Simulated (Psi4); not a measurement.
# PBE/may-cc-pVTZ (density fitting with def2-universal-jkfit, sweep point 7) run of GeSiH6O (SMILES [SiH3][O][GeH3])

What is the vertical ionisation energy of GeSiH6O at PBE/may-cc-pVTZ (density fitting with def2-universal-jkfit, sweep point 7)? 

Program for the calculation: Psi4 1.11.

**1. The system as given**

GeSiH6O has 9 atoms, charge 0, and is taken as a singlet. SMILES: `[SiH3][O][GeH3]`. The coordinates come from a PBE0-D4/def2-TZVP relaxation.

Bond lengths: Si1–O2 1.633 Å, O2–Ge3 1.776 Å, Si1–H4 1.490 Å, Si1–H5 1.484 Å, Si1–H6 1.490 Å, Ge3–H7 1.532 Å, Ge3–H8 1.538 Å, Ge3–H9 1.538 Å. Some angles: Si1–O2–Ge3 134.7°, O2–Si1–H4 111.0°, O2–Si1–H5 108.2°, O2–Si1–H6 111.0°, O2–Ge3–H7 105.5°, O2–Ge3–H8 108.4°, O2–Ge3–H9 108.4°, H4–Si1–H5 109.4°, H4–Si1–H6 107.8°, H5–Si1–H6 109.4°.

**2. The energy at PBE/may-cc-pVTZ (density fitting with def2-universal-jkfit, sweep point 7)**

input.dat

```
memory 1.6 GB

molecule {
  Si    -1.29748596     1.95227606    -1.74119365
  O      1.12004067     0.38153570    -0.64137305
  Ge     1.53030022    -1.98326757     1.70396605
  H     -3.20781010     0.21391700    -2.86199022
  H     -0.37000838     3.71293389    -3.71652437
  H     -2.56171273     3.42191607     0.30103337
  H      4.36677913    -2.56171273     1.73287886
  H     -0.03552685    -4.30952043     0.94183950
  H      0.62228681    -0.91538333     4.24942714
  units bohr
  symmetry c1
}

set {
  basis may-cc-pVTZ
  puream true
  scf_type df
  dft_radial_points 99
  dft_spherical_points 590
  df_basis_scf def2-universal-jkfit
}

E, wfn = energy("pbe", return_wfn=True)
```

The run is started by

```sh
$ psi4 input.dat output.dat -n 1
```

output.dat:

```text
[...]
  Running in c1 symmetry.
[...]
  Nuclear repulsion =  267.000615602578193
[...]
  Multiplicity = 1
[...]
  Nalpha       = 30
  Nbeta        = 30
[...]
    Number of basis functions: 203
[...]
   @DF-RKS iter   1: -2443.34612025352862   -1.70189e+00   1.18538e-02 DIIS/ADIIS
[...]
   @DF-RKS iter   9: -2444.88282792831342   -1.38786e-07   8.94683e-07 DIIS
[...]
    Orbital Energies [Eh]
    ---------------------
    Doubly Occupied:
       1A   -397.089580     2A    -65.436483     3A    -49.196410
       4A    -43.809648     5A    -43.808963     6A    -43.808946
       7A    -18.753412     8A     -5.994737     9A     -5.064175
      10A     -4.211068    11A     -4.208011    12A     -4.207968
      13A     -3.476275    14A     -3.474152    15A     -3.474096
      16A     -1.122817    17A     -1.116427    18A     -1.116402
      19A     -1.113987    20A     -1.113868    21A     -0.889608
      22A     -0.537206    23A     -0.465967    24A     -0.374965
      25A     -0.355829    26A     -0.353466    27A     -0.308566
      28A     -0.308268    29A     -0.269358    30A     -0.258407
[...]
  @DF-RKS Final Energy: -2444.88282792831342
   => Energetics <=
    Nuclear Repulsion Energy =            267.0006156025781934
    One-Electron Energy =               -3934.9301124886424077
    Two-Electron Energy =                1333.2674458158273865
    DFT Exchange-Correlation Energy =    -110.2207768580765759
    Empirical Dispersion Energy =           0.0000000000000000
    VV10 Nonlocal Energy =                  0.0000000000000000
    Total Energy =                      -2444.8828279283134179
[...]
 Multipole Moments:
 ------------------------------------------------------------------------------------
     Multipole            Electronic (a.u.)      Nuclear  (a.u.)        Total (a.u.)
 ------------------------------------------------------------------------------------
 L = 1.  Multiply by 2.5417464519 to convert [e a0] to [Debye]
 Dipole X            :          6.7316351           -6.7048542            0.0267809
 Dipole Y            :         -8.6083162            8.2723423           -0.3359739
 Dipole Z            :          7.4187250           -7.0784929            0.3402321
 Magnitude           :                                                    0.4789087
[...]
```

Wall time 27 s (1 thread of AMD EPYC 9R45 (Zen 5), shared host); peak memory 1.6 GiB.

**3. The doublet cation, same level**

calc.in

```
memory 1600 MB

molecule mol {
  1 2
  Si    -1.29748596     1.95227606    -1.74119365
  O      1.12004067     0.38153570    -0.64137305
  Ge     1.53030022    -1.98326757     1.70396605
  H     -3.20781010     0.21391700    -2.86199022
  H     -0.37000838     3.71293389    -3.71652437
  H     -2.56171273     3.42191607     0.30103337
  H      4.36677913    -2.56171273     1.73287886
  H     -0.03552685    -4.30952043     0.94183950
  H      0.62228681    -0.91538333     4.24942714
  units bohr
  symmetry c1
}

set {
  reference            uks
  puream               true
  scf_type             df
  dft_radial_points    99
  dft_spherical_points 590
  maxiter              100
  df_basis_scf         def2-universal-jkfit
}

result, w = energy('pbe/may-cc-pVTZ', return_wfn=True)
```

The run is started by

```sh
$ psi4 -n 1 calc.in calc.out
```

calc.out:

```text
[...]
  Running in c1 symmetry.
[...]
  Nuclear repulsion =  267.000615602578193
[...]
  Multiplicity = 2
[...]
  Nalpha       = 30
  Nbeta        = 29
[...]
    Number of basis functions: 203
[...]
   @DF-UKS iter   1: -2443.09388930993464   -1.44966e+00   1.16141e-02 DIIS/ADIIS
[...]
   @DF-UKS iter  16: -2444.51301293809365   -3.75308e-08   5.01981e-07 DIIS
[...]
   @S^2 Observed:                7.538545046E-01
[...]
    Orbital Energies [Eh]
    ---------------------
    Alpha Occupied:
       1A   -397.302575     2A    -65.661892     3A    -49.409878
       4A    -44.023458     5A    -44.022712     6A    -44.021691
       7A    -19.035178     8A     -6.207621     9A     -5.291041
      10A     -4.425178    11A     -4.421667    12A     -4.418701
      13A     -3.703636    14A     -3.702091    15A     -3.699089
      16A     -1.338312    17A     -1.331094    18A     -1.328289
      19A     -1.325888    20A     -1.325836    21A     -1.157226
      22A     -0.765558    23A     -0.689310    24A     -0.611274
      25A     -0.609803    26A     -0.583289    27A     -0.533552
      28A     -0.510697    29A     -0.504754    30A     -0.490718
    Alpha Virtual:
[...]
  @DF-UKS Final Energy: -2444.51301293809365
   => Energetics <=
    Nuclear Repulsion Energy =            267.0006156025781934
    One-Electron Energy =               -3921.5856526804577697
    Two-Electron Energy =                1319.9723711922324583
    DFT Exchange-Correlation Energy =    -109.9003470524466621
    Empirical Dispersion Energy =           0.0000000000000000
    VV10 Nonlocal Energy =                  0.0000000000000000
    Total Energy =                      -2444.5130129380936523
  UHF NO Occupations:
  HONO-2 :   28  A 1.9995791
  HONO-1 :   29  A 1.9992584
[...]
 Multipole Moments:
 ------------------------------------------------------------------------------------
     Multipole            Electronic (a.u.)      Nuclear  (a.u.)        Total (a.u.)
 ------------------------------------------------------------------------------------
 L = 1.  Multiply by 2.5417464519 to convert [e a0] to [Debye]
 Dipole X            :          5.7040811           -6.7048542           -1.0007731
 Dipole Y            :         -7.8377748            8.2723423            0.4345675
 Dipole Z            :          6.8272477           -7.0784929           -0.2512453
 Magnitude           :                                                    1.1196070
[...]
```

Wall time 66 s (1 thread of AMD EPYC 9R45 (Zen 5), shared host); peak memory 1.6 GiB.

**4. Summary of results**

Level: PBE/may-cc-pVTZ (density fitting with def2-universal-jkfit, sweep point 7).

| quantity | value |
| --- | --- |
| singlet GeSiH6O: total energy | -2444.88283 Eh |
| singlet GeSiH6O: dipole moment | 1.22 D |
| singlet GeSiH6O: HOMO energy | -7.03 eV |
| singlet GeSiH6O: LUMO energy | -1.32 eV |
| singlet GeSiH6O: HOMO–LUMO gap | 5.71 eV |
| doublet cation: total energy | -2444.51301 Eh |
| doublet cation: HOMO energy (highest over α and β) | -13.14 eV |
| doublet cation: LUMO energy (lowest over α and β) | -13.05 eV |
| doublet cation: ⟨S²⟩ | 0.754 |
| vertical ionisation energy (to the doublet cation) | 10.063 eV |

Removing an electron at fixed nuclei costs 10.06 eV (971 kJ/mol). The negative HOMO energy of the first species, 7.03 eV, lies 3.03 eV below that difference.
